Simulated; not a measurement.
**Si215P defect cell: single point and relaxing the atoms**

The task, for Si215P defect cell: 4 runs in a chain (single point and relaxing the atoms).

Computed with an electronic-structure code (DFT PBE, scalar-relativistic, plane waves, PAW, unless a step's input says otherwise).

## Step 1: The system as given

It takes space group P-43m (No. 215, cubic). The conventional cell has a = 16.293 Å, b = 16.293 Å, c = 16.293 Å, α = 90.00°, β = 90.00°, γ = 90.00°. P (site symmetry -43m) is surrounded by 4 Si at 2.35 Å. Si (site symmetry m) has 4 Si at 2.35 Å as nearest neighbours. Around Si (site symmetry 3m) lie 1 P at 2.35 Å and 3 Si at 2.35 Å. Si (site symmetry 2mm) is surrounded by 4 Si at 2.35 Å. Si (site symmetry 2) is surrounded by 4 Si at 2.35 Å. Only part of the 22 independent sites is listed.

As a file:

```cif
data_structure
_symmetry_space_group_name_H-M 'P-43m'
_symmetry_Int_Tables_number 215
_cell_length_a 16.2930
_cell_length_b 16.2930
_cell_length_c 16.2930
_cell_angle_alpha 90.000
_cell_angle_beta 90.000
_cell_angle_gamma 90.000
_cell_volume 4325.17
loop_
_atom_site_label
_atom_site_type_symbol
_atom_site_symmetry_multiplicity
_atom_site_Wyckoff_symbol
_atom_site_fract_x
_atom_site_fract_y
_atom_site_fract_z
_atom_site_occupancy
P1 P 1 a 0.00000 0.00000 0.00000 1
Si1 Si 12 i 0.00000 0.16667 0.16667 1
Si2 Si 4 e 0.08333 0.08333 0.08333 1
Si3 Si 12 i 0.08333 0.25000 0.25000 1
Si4 Si 6 f 0.00000 0.00000 0.33333 1
Si5 Si 12 h 0.00000 0.16667 0.50000 1
Si6 Si 12 i 0.16667 0.16667 0.33333 1
Si7 Si 12 i 0.08333 0.08333 0.41667 1
Si8 Si 24 j 0.08333 0.25000 0.58333 1
Si9 Si 12 i 0.25000 0.25000 0.41667 1
Si10 Si 12 i 0.16667 0.16667 0.66667 1
Si11 Si 12 i 0.08333 0.08333 0.75000 1
Si12 Si 4 e 0.25000 0.25000 0.75000 1
Si13 Si 12 i 0.00000 0.33333 0.33333 1
Si14 Si 3 c 0.00000 0.50000 0.50000 1
Si15 Si 24 j 0.16667 0.33333 0.50000 1
Si16 Si 12 i 0.08333 0.41667 0.41667 1
Si17 Si 12 i 0.25000 0.41667 0.58333 1
Si18 Si 4 e 0.33333 0.33333 0.33333 1
Si19 Si 6 g 0.33333 0.50000 0.50000 1
Si20 Si 4 e 0.41667 0.41667 0.41667 1
Si21 Si 4 e 0.33333 0.33333 0.66667 1
```

## Step 2: Single point: Si215P defect cell, total moment held at 1 μB

File input.yaml:

```yaml
crystal:
  lattice:
    - [16.293, 0.0, 0.0]
    - [0.0, 16.293, 0.0]
    - [0.0, 0.0, 16.293]
  atoms:
    - { symbol: P, position: [0.0, 0.0, 0.0], spin: 1.0 }
    - { symbol: Si, position: [0.0, 0.16666667, 0.16666667] }
    - { symbol: Si, position: [0.16666667, 0.0, 0.16666667] }
    - { symbol: Si, position: [0.16666667, 0.16666667, 0.0] }
    - { symbol: Si, position: [0.08333333, 0.08333333, 0.08333333] }
    - { symbol: Si, position: [0.08333333, 0.25, 0.25] }
    - { symbol: Si, position: [0.25, 0.08333333, 0.25] }
    - { symbol: Si, position: [0.25, 0.25, 0.08333333] }
    - { symbol: Si, position: [0.0, 0.0, 0.33333333] }
    - { symbol: Si, position: [0.0, 0.16666667, 0.5] }
    - { symbol: Si, position: [0.16666667, 0.0, 0.5] }
    - { symbol: Si, position: [0.16666667, 0.16666667, 0.33333333] }
    - { symbol: Si, position: [0.08333333, 0.08333333, 0.41666667] }
    - { symbol: Si, position: [0.08333333, 0.25, 0.58333333] }
    - { symbol: Si, position: [0.25, 0.08333333, 0.58333333] }
    - { symbol: Si, position: [0.25, 0.25, 0.41666667] }
    - { symbol: Si, position: [0.0, 0.0, 0.66666667] }
    - { symbol: Si, position: [0.0, 0.16666667, 0.83333333] }
    - { symbol: Si, position: [0.16666667, 0.0, 0.83333333] }
    - { symbol: Si, position: [0.16666667, 0.16666667, 0.66666667] }
    - { symbol: Si, position: [0.08333333, 0.08333333, 0.75] }
    - { symbol: Si, position: [0.08333333, 0.25, 0.91666667] }
    - { symbol: Si, position: [0.25, 0.08333333, 0.91666667] }
    - { symbol: Si, position: [0.25, 0.25, 0.75] }
    - { symbol: Si, position: [0.0, 0.33333333, 0.0] }
    - { symbol: Si, position: [0.0, 0.5, 0.16666667] }
    - { symbol: Si, position: [0.16666667, 0.33333333, 0.16666667] }
    - { symbol: Si, position: [0.16666667, 0.5, 0.0] }
    - { symbol: Si, position: [0.08333333, 0.41666667, 0.08333333] }
    - { symbol: Si, position: [0.08333333, 0.58333333, 0.25] }
    - { symbol: Si, position: [0.25, 0.41666667, 0.25] }
    - { symbol: Si, position: [0.25, 0.58333333, 0.08333333] }
    - { symbol: Si, position: [0.0, 0.33333333, 0.33333333] }
    - { symbol: Si, position: [0.0, 0.5, 0.5] }
    - { symbol: Si, position: [0.16666667, 0.33333333, 0.5] }
    - { symbol: Si, position: [0.16666667, 0.5, 0.33333333] }
    - { symbol: Si, position: [0.08333333, 0.41666667, 0.41666667] }
    - { symbol: Si, position: [0.08333333, 0.58333333, 0.58333333] }
    - { symbol: Si, position: [0.25, 0.41666667, 0.58333333] }
    - { symbol: Si, position: [0.25, 0.58333333, 0.41666667] }
    - { symbol: Si, position: [0.0, 0.33333333, 0.66666667] }
    - { symbol: Si, position: [0.0, 0.5, 0.83333333] }
    - { symbol: Si, position: [0.16666667, 0.33333333, 0.83333333] }
    - { symbol: Si, position: [0.16666667, 0.5, 0.66666667] }
    - { symbol: Si, position: [0.08333333, 0.41666667, 0.75] }
    - { symbol: Si, position: [0.08333333, 0.58333333, 0.91666667] }
    - { symbol: Si, position: [0.25, 0.41666667, 0.91666667] }
    - { symbol: Si, position: [0.25, 0.58333333, 0.75] }
    - { symbol: Si, position: [0.0, 0.66666667, 0.0] }
    - { symbol: Si, position: [0.0, 0.83333333, 0.16666667] }
    - { symbol: Si, position: [0.16666667, 0.66666667, 0.16666667] }
    - { symbol: Si, position: [0.16666667, 0.83333333, 0.0] }
    - { symbol: Si, position: [0.08333333, 0.75, 0.08333333] }
    - { symbol: Si, position: [0.08333333, 0.91666667, 0.25] }
    - { symbol: Si, position: [0.25, 0.75, 0.25] }
    - { symbol: Si, position: [0.25, 0.91666667, 0.08333333] }
    - { symbol: Si, position: [0.0, 0.66666667, 0.33333333] }
    - { symbol: Si, position: [0.0, 0.83333333, 0.5] }
    - { symbol: Si, position: [0.16666667, 0.66666667, 0.5] }
    - { symbol: Si, position: [0.16666667, 0.83333333, 0.33333333] }
    - { symbol: Si, position: [0.08333333, 0.75, 0.41666667] }
    - { symbol: Si, position: [0.08333333, 0.91666667, 0.58333333] }
    - { symbol: Si, position: [0.25, 0.75, 0.58333333] }
    - { symbol: Si, position: [0.25, 0.91666667, 0.41666667] }
    - { symbol: Si, position: [0.0, 0.66666667, 0.66666667] }
    - { symbol: Si, position: [0.0, 0.83333333, 0.83333333] }
    - { symbol: Si, position: [0.16666667, 0.66666667, 0.83333333] }
    - { symbol: Si, position: [0.16666667, 0.83333333, 0.66666667] }
    - { symbol: Si, position: [0.08333333, 0.75, 0.75] }
    - { symbol: Si, position: [0.08333333, 0.91666667, 0.91666667] }
    - { symbol: Si, position: [0.25, 0.75, 0.91666667] }
    - { symbol: Si, position: [0.25, 0.91666667, 0.75] }
    - { symbol: Si, position: [0.33333333, 0.0, 0.0] }
    - { symbol: Si, position: [0.33333333, 0.16666667, 0.16666667] }
    - { symbol: Si, position: [0.5, 0.0, 0.16666667] }
    - { symbol: Si, position: [0.5, 0.16666667, 0.0] }
    - { symbol: Si, position: [0.41666667, 0.08333333, 0.08333333] }
    - { symbol: Si, position: [0.41666667, 0.25, 0.25] }
    - { symbol: Si, position: [0.58333333, 0.08333333, 0.25] }
    - { symbol: Si, position: [0.58333333, 0.25, 0.08333333] }
    - { symbol: Si, position: [0.33333333, 0.0, 0.33333333] }
    - { symbol: Si, position: [0.33333333, 0.16666667, 0.5] }
    - { symbol: Si, position: [0.5, 0.0, 0.5] }
    - { symbol: Si, position: [0.5, 0.16666667, 0.33333333] }
    - { symbol: Si, position: [0.41666667, 0.08333333, 0.41666667] }
    - { symbol: Si, position: [0.41666667, 0.25, 0.58333333] }
    - { symbol: Si, position: [0.58333333, 0.08333333, 0.58333333] }
    - { symbol: Si, position: [0.58333333, 0.25, 0.41666667] }
    - { symbol: Si, position: [0.33333333, 0.0, 0.66666667] }
    - { symbol: Si, position: [0.33333333, 0.16666667, 0.83333333] }
    - { symbol: Si, position: [0.5, 0.0, 0.83333333] }
    - { symbol: Si, position: [0.5, 0.16666667, 0.66666667] }
    - { symbol: Si, position: [0.41666667, 0.08333333, 0.75] }
    - { symbol: Si, position: [0.41666667, 0.25, 0.91666667] }
    - { symbol: Si, position: [0.58333333, 0.08333333, 0.91666667] }
    - { symbol: Si, position: [0.58333333, 0.25, 0.75] }
    - { symbol: Si, position: [0.33333333, 0.33333333, 0.0] }
    - { symbol: Si, position: [0.33333333, 0.5, 0.16666667] }
    - { symbol: Si, position: [0.5, 0.33333333, 0.16666667] }
    - { symbol: Si, position: [0.5, 0.5, 0.0] }
    - { symbol: Si, position: [0.41666667, 0.41666667, 0.08333333] }
    - { symbol: Si, position: [0.41666667, 0.58333333, 0.25] }
    - { symbol: Si, position: [0.58333333, 0.41666667, 0.25] }
    - { symbol: Si, position: [0.58333333, 0.58333333, 0.08333333] }
    - { symbol: Si, position: [0.33333333, 0.33333333, 0.33333333] }
    - { symbol: Si, position: [0.33333333, 0.5, 0.5] }
    - { symbol: Si, position: [0.5, 0.33333333, 0.5] }
    - { symbol: Si, position: [0.5, 0.5, 0.33333333] }
    - { symbol: Si, position: [0.41666667, 0.41666667, 0.41666667] }
    - { symbol: Si, position: [0.41666667, 0.58333333, 0.58333333] }
    - { symbol: Si, position: [0.58333333, 0.41666667, 0.58333333] }
    - { symbol: Si, position: [0.58333333, 0.58333333, 0.41666667] }
    - { symbol: Si, position: [0.33333333, 0.33333333, 0.66666667] }
    - { symbol: Si, position: [0.33333333, 0.5, 0.83333333] }
    - { symbol: Si, position: [0.5, 0.33333333, 0.83333333] }
    - { symbol: Si, position: [0.5, 0.5, 0.66666667] }
    - { symbol: Si, position: [0.41666667, 0.41666667, 0.75] }
    - { symbol: Si, position: [0.41666667, 0.58333333, 0.91666667] }
    - { symbol: Si, position: [0.58333333, 0.41666667, 0.91666667] }
    - { symbol: Si, position: [0.58333333, 0.58333333, 0.75] }
    - { symbol: Si, position: [0.33333333, 0.66666667, 0.0] }
    - { symbol: Si, position: [0.33333333, 0.83333333, 0.16666667] }
    - { symbol: Si, position: [0.5, 0.66666667, 0.16666667] }
    - { symbol: Si, position: [0.5, 0.83333333, 0.0] }
    - { symbol: Si, position: [0.41666667, 0.75, 0.08333333] }
    - { symbol: Si, position: [0.41666667, 0.91666667, 0.25] }
    - { symbol: Si, position: [0.58333333, 0.75, 0.25] }
    - { symbol: Si, position: [0.58333333, 0.91666667, 0.08333333] }
    - { symbol: Si, position: [0.33333333, 0.66666667, 0.33333333] }
    - { symbol: Si, position: [0.33333333, 0.83333333, 0.5] }
    - { symbol: Si, position: [0.5, 0.66666667, 0.5] }
    - { symbol: Si, position: [0.5, 0.83333333, 0.33333333] }
    - { symbol: Si, position: [0.41666667, 0.75, 0.41666667] }
    - { symbol: Si, position: [0.41666667, 0.91666667, 0.58333333] }
    - { symbol: Si, position: [0.58333333, 0.75, 0.58333333] }
    - { symbol: Si, position: [0.58333333, 0.91666667, 0.41666667] }
    - { symbol: Si, position: [0.33333333, 0.66666667, 0.66666667] }
    - { symbol: Si, position: [0.33333333, 0.83333333, 0.83333333] }
    - { symbol: Si, position: [0.5, 0.66666667, 0.83333333] }
    - { symbol: Si, position: [0.5, 0.83333333, 0.66666667] }
    - { symbol: Si, position: [0.41666667, 0.75, 0.75] }
    - { symbol: Si, position: [0.41666667, 0.91666667, 0.91666667] }
    - { symbol: Si, position: [0.58333333, 0.75, 0.91666667] }
    - { symbol: Si, position: [0.58333333, 0.91666667, 0.75] }
    - { symbol: Si, position: [0.66666667, 0.0, 0.0] }
    - { symbol: Si, position: [0.66666667, 0.16666667, 0.16666667] }
    - { symbol: Si, position: [0.83333333, 0.0, 0.16666667] }
    - { symbol: Si, position: [0.83333333, 0.16666667, 0.0] }
    - { symbol: Si, position: [0.75, 0.08333333, 0.08333333] }
    - { symbol: Si, position: [0.75, 0.25, 0.25] }
    - { symbol: Si, position: [0.91666667, 0.08333333, 0.25] }
    - { symbol: Si, position: [0.91666667, 0.25, 0.08333333] }
    - { symbol: Si, position: [0.66666667, 0.0, 0.33333333] }
    - { symbol: Si, position: [0.66666667, 0.16666667, 0.5] }
    - { symbol: Si, position: [0.83333333, 0.0, 0.5] }
    - { symbol: Si, position: [0.83333333, 0.16666667, 0.33333333] }
    - { symbol: Si, position: [0.75, 0.08333333, 0.41666667] }
    - { symbol: Si, position: [0.75, 0.25, 0.58333333] }
    - { symbol: Si, position: [0.91666667, 0.08333333, 0.58333333] }
    - { symbol: Si, position: [0.91666667, 0.25, 0.41666667] }
    - { symbol: Si, position: [0.66666667, 0.0, 0.66666667] }
    - { symbol: Si, position: [0.66666667, 0.16666667, 0.83333333] }
    - { symbol: Si, position: [0.83333333, 0.0, 0.83333333] }
    - { symbol: Si, position: [0.83333333, 0.16666667, 0.66666667] }
    - { symbol: Si, position: [0.75, 0.08333333, 0.75] }
    - { symbol: Si, position: [0.75, 0.25, 0.91666667] }
    - { symbol: Si, position: [0.91666667, 0.08333333, 0.91666667] }
    - { symbol: Si, position: [0.91666667, 0.25, 0.75] }
    - { symbol: Si, position: [0.66666667, 0.33333333, 0.0] }
    - { symbol: Si, position: [0.66666667, 0.5, 0.16666667] }
    - { symbol: Si, position: [0.83333333, 0.33333333, 0.16666667] }
    - { symbol: Si, position: [0.83333333, 0.5, 0.0] }
    - { symbol: Si, position: [0.75, 0.41666667, 0.08333333] }
    - { symbol: Si, position: [0.75, 0.58333333, 0.25] }
    - { symbol: Si, position: [0.91666667, 0.41666667, 0.25] }
    - { symbol: Si, position: [0.91666667, 0.58333333, 0.08333333] }
    - { symbol: Si, position: [0.66666667, 0.33333333, 0.33333333] }
    - { symbol: Si, position: [0.66666667, 0.5, 0.5] }
    - { symbol: Si, position: [0.83333333, 0.33333333, 0.5] }
    - { symbol: Si, position: [0.83333333, 0.5, 0.33333333] }
    - { symbol: Si, position: [0.75, 0.41666667, 0.41666667] }
    - { symbol: Si, position: [0.75, 0.58333333, 0.58333333] }
    - { symbol: Si, position: [0.91666667, 0.41666667, 0.58333333] }
    - { symbol: Si, position: [0.91666667, 0.58333333, 0.41666667] }
    - { symbol: Si, position: [0.66666667, 0.33333333, 0.66666667] }
    - { symbol: Si, position: [0.66666667, 0.5, 0.83333333] }
    - { symbol: Si, position: [0.83333333, 0.33333333, 0.83333333] }
    - { symbol: Si, position: [0.83333333, 0.5, 0.66666667] }
    - { symbol: Si, position: [0.75, 0.41666667, 0.75] }
    - { symbol: Si, position: [0.75, 0.58333333, 0.91666667] }
    - { symbol: Si, position: [0.91666667, 0.41666667, 0.91666667] }
    - { symbol: Si, position: [0.91666667, 0.58333333, 0.75] }
    - { symbol: Si, position: [0.66666667, 0.66666667, 0.0] }
    - { symbol: Si, position: [0.66666667, 0.83333333, 0.16666667] }
    - { symbol: Si, position: [0.83333333, 0.66666667, 0.16666667] }
    - { symbol: Si, position: [0.83333333, 0.83333333, 0.0] }
    - { symbol: Si, position: [0.75, 0.75, 0.08333333] }
    - { symbol: Si, position: [0.75, 0.91666667, 0.25] }
    - { symbol: Si, position: [0.91666667, 0.75, 0.25] }
    - { symbol: Si, position: [0.91666667, 0.91666667, 0.08333333] }
    - { symbol: Si, position: [0.66666667, 0.66666667, 0.33333333] }
    - { symbol: Si, position: [0.66666667, 0.83333333, 0.5] }
    - { symbol: Si, position: [0.83333333, 0.66666667, 0.5] }
    - { symbol: Si, position: [0.83333333, 0.83333333, 0.33333333] }
    - { symbol: Si, position: [0.75, 0.75, 0.41666667] }
    - { symbol: Si, position: [0.75, 0.91666667, 0.58333333] }
    - { symbol: Si, position: [0.91666667, 0.75, 0.58333333] }
    - { symbol: Si, position: [0.91666667, 0.91666667, 0.41666667] }
    - { symbol: Si, position: [0.66666667, 0.66666667, 0.66666667] }
    - { symbol: Si, position: [0.66666667, 0.83333333, 0.83333333] }
    - { symbol: Si, position: [0.83333333, 0.66666667, 0.83333333] }
    - { symbol: Si, position: [0.83333333, 0.83333333, 0.66666667] }
    - { symbol: Si, position: [0.75, 0.75, 0.75] }
    - { symbol: Si, position: [0.75, 0.91666667, 0.91666667] }
    - { symbol: Si, position: [0.91666667, 0.75, 0.91666667] }
    - { symbol: Si, position: [0.91666667, 0.91666667, 0.75] }
magnetization:
  spin_polarized: true
  initial_magnetization: 1
  spin_locking: { lock_magnetization: hard }
scf:
  occupations: { method: fixed }
output:
  forces: true
  stress: false
  eigenvalues: true
  efg: {}
kpoints:
  mp_grid: { grid: [1, 1, 1] }
hamiltonian:
  xc: pbe
```

The run is started by

```bash
$ dft run input.yaml --threads 8 --pin off --max-ram 20480MiB --backend cpu --events-out ev --progress --plain --runs-dir out
```

The program printed, cut to the lines that bear on the results:

```text
Warning: RAYON_NUM_THREADS=8 ignored (pool sized by the plan → 8); use --threads N
[...]
Pseudopotentials: kind: paw
Pseudopotential: P, paw, valence charge 5, recommended cutoff 420 eV (normal), P.paw
Pseudopotential: Si, paw, valence charge 4, recommended cutoff 420 eV (normal), Si.paw
Functional definition: PBE
[...]
Crystal: 216 atoms, lattice volume = 4325.170 Å³
Basis set: ecut = 420 eV, 84727 PW (Γ), exchange–correlation on 240×240×240 points (8 copies of the dense FFT grid, shifted against one another)
Bands: 649, of which v1, the nominal top of the filled ones, is band 433 counted from 1 (432 counted from 0)
Symmetry: 24 space group operations
Space group: P-43m (ITA 215), of the structure as read, at distance tolerance 1.6e-4 Å
Magnetic group: BNS 215.70 (UNI 1572), of the structure as read, at distance tolerance 1.6e-4 Å
k-points: 1
[...]
Starting moments: Σ|m| = 1 μB on 1 of 216 sites
[...]
SCF iter   1: F=—  HF=-137470.139514 eV  |F-HF|=—  |Δ(HF+E_count)|=         —  Δρ=2.34e-2 (↑2.34e-2 ↓2.34e-2)  dr2=8.72e1  dr2_m=9.75e-2  M=1.000 μB ∫|m|=1.114 μB  β_m=0.30  ethr=3.10e-3  ⟨swp⟩=5.0  Hψ=5245  notcnv=0  defer=412
[...]
spin=Collinear: Resta preconditioning applied to the charge; magnetization (m = ρ↑ − ρ↓) channel mixes plain (no charge-response kernel on spin).
[...]
            electrostatic potential = -1358.540617 V   contact ρ = 12810.455830 e/Å³   contact ρ_s (e/Å³): all electrons -0.004676, valence -0.004481
[...]
            electrostatic potential = -1358.540617 V   contact ρ = 12810.455830 e/Å³   contact ρ_s (e/Å³): all electrons -0.004676, valence -0.004481
[...]
            electrostatic potential = -1358.543127 V   contact ρ = 12810.471011 e/Å³   contact ρ_s (e/Å³): all electrons +0.019384, valence +0.019367
[...]
            electrostatic potential = -1358.549034 V   contact ρ = 12810.489668 e/Å³   contact ρ_s (e/Å³): all electrons +0.032731, valence +0.032434
[...]
            electrostatic potential = -1358.536636 V   contact ρ = 12810.508381 e/Å³   contact ρ_s (e/Å³): all electrons +0.055185, valence +0.054734
[...]
            electrostatic potential = -1358.536636 V   contact ρ = 12810.508381 e/Å³   contact ρ_s (e/Å³): all electrons +0.055185, valence +0.054734
[...]
            electrostatic potential = -1358.536636 V   contact ρ = 12810.508381 e/Å³   contact ρ_s (e/Å³): all electrons +0.055185, valence +0.054734
[...]
            electrostatic potential = -1358.550735 V   contact ρ = 12810.515155 e/Å³   contact ρ_s (e/Å³): all electrons +0.063151, valence +0.062574
[...]
            electrostatic potential = -1358.502109 V   contact ρ = 12810.444445 e/Å³   contact ρ_s (e/Å³): all electrons -0.001591, valence -0.001269
[...]
            electrostatic potential = -1358.502109 V   contact ρ = 12810.444445 e/Å³   contact ρ_s (e/Å³): all electrons -0.001591, valence -0.001269
[...]
            electrostatic potential = -1358.502109 V   contact ρ = 12810.444445 e/Å³   contact ρ_s (e/Å³): all electrons -0.001591, valence -0.001269
--- Band table (eV) ---
[...]
```

It took 4.2 min on 8 threads of AMD EPYC (Zen 3), shared host; peak memory 12 GiB.

## Step 3: Relaxing the atoms

input.yaml, as its differences from that of step 2:

```diff
@@ -237 +237,4 @@
   xc: pbe
+relax:
+  f_tol: 0.01
+  max_steps: 60
```

The run is started by

```bash
$ dft run input.yaml --threads 8 --pin off --max-ram 20480MiB --backend cpu --events-out ev --progress --plain --runs-dir out
```

The program printed, cut to the lines that bear on the results:

```text
Warning: RAYON_NUM_THREADS=8 ignored (pool sized by the plan → 8); use --threads N
[...]
[... 4 set-up lines as earlier in the session ...]
[...]
Crystal: 216 atoms, lattice volume = 4325.170 Å³
Basis set: ecut = 420 eV, 84727 PW (Γ), exchange–correlation on 240×240×240 points (8 copies of the dense FFT grid, shifted against one another)
Bands: 649, of which v1, the nominal top of the filled ones, is band 433 counted from 1 (432 counted from 0)
[... 2 set-up lines as earlier in the session ...]
Magnetic group: BNS 215.70 (UNI 1572), of the structure as read, at distance tolerance 1.6e-4 Å
k-points: 1
[...]
Starting moments: Σ|m| = 1 μB on 1 of 216 sites
[...]
    - { symbol: Si, position: [0.7500900866633137, 0.7500900866633137, 0.41666442277063526] }
    - { symbol: Si, position: [0.7500224843738634, 0.916702297128234, 0.5832317765154086] }
    - { symbol: Si, position: [0.916702297128234, 0.7500224843738634, 0.5832317765154086] }
    - { symbol: Si, position: [0.9166549531055789, 0.9166549531055789, 0.4168556841839348] }
    - { symbol: Si, position: [0.666663087999966, 0.666663087999966, 0.666663087999966] }
    - { symbol: Si, position: [0.6664550642099238, 0.833202114499164, 0.833202114499164] }
    - { symbol: Si, position: [0.833202114499164, 0.6664550642099238, 0.833202114499164] }
    - { symbol: Si, position: [0.833202114499164, 0.833202114499164, 0.6664550642099238] }
    - { symbol: Si, position: [0.7500531174352264, 0.7500531174352264, 0.7500531174352264] }
    - { symbol: Si, position: [0.7496230274245962, 0.9164849954951322, 0.9164849954951322] }
    - { symbol: Si, position: [0.9164849954951322, 0.7496230274245962, 0.9164849954951322] }
    - { symbol: Si, position: [0.9164849954951322, 0.9164849954951322, 0.7496230274245962] }
```

Run time: 12 min. Hardware: 8 threads of AMD EPYC (Zen 3), shared host; peak memory 12 GiB.

Step by step:

| step | energy from step 1 (eV/cell) | largest force component (eV/Å) |
| --- | --- | --- |
| 1 | 0.0000 | 0.1677 |
| 2 | -0.0338 | 0.0263 |
| 3 | -0.0348 | 0.0086 |

Step 1 is the start.

(Continued in part 2 of 2.)
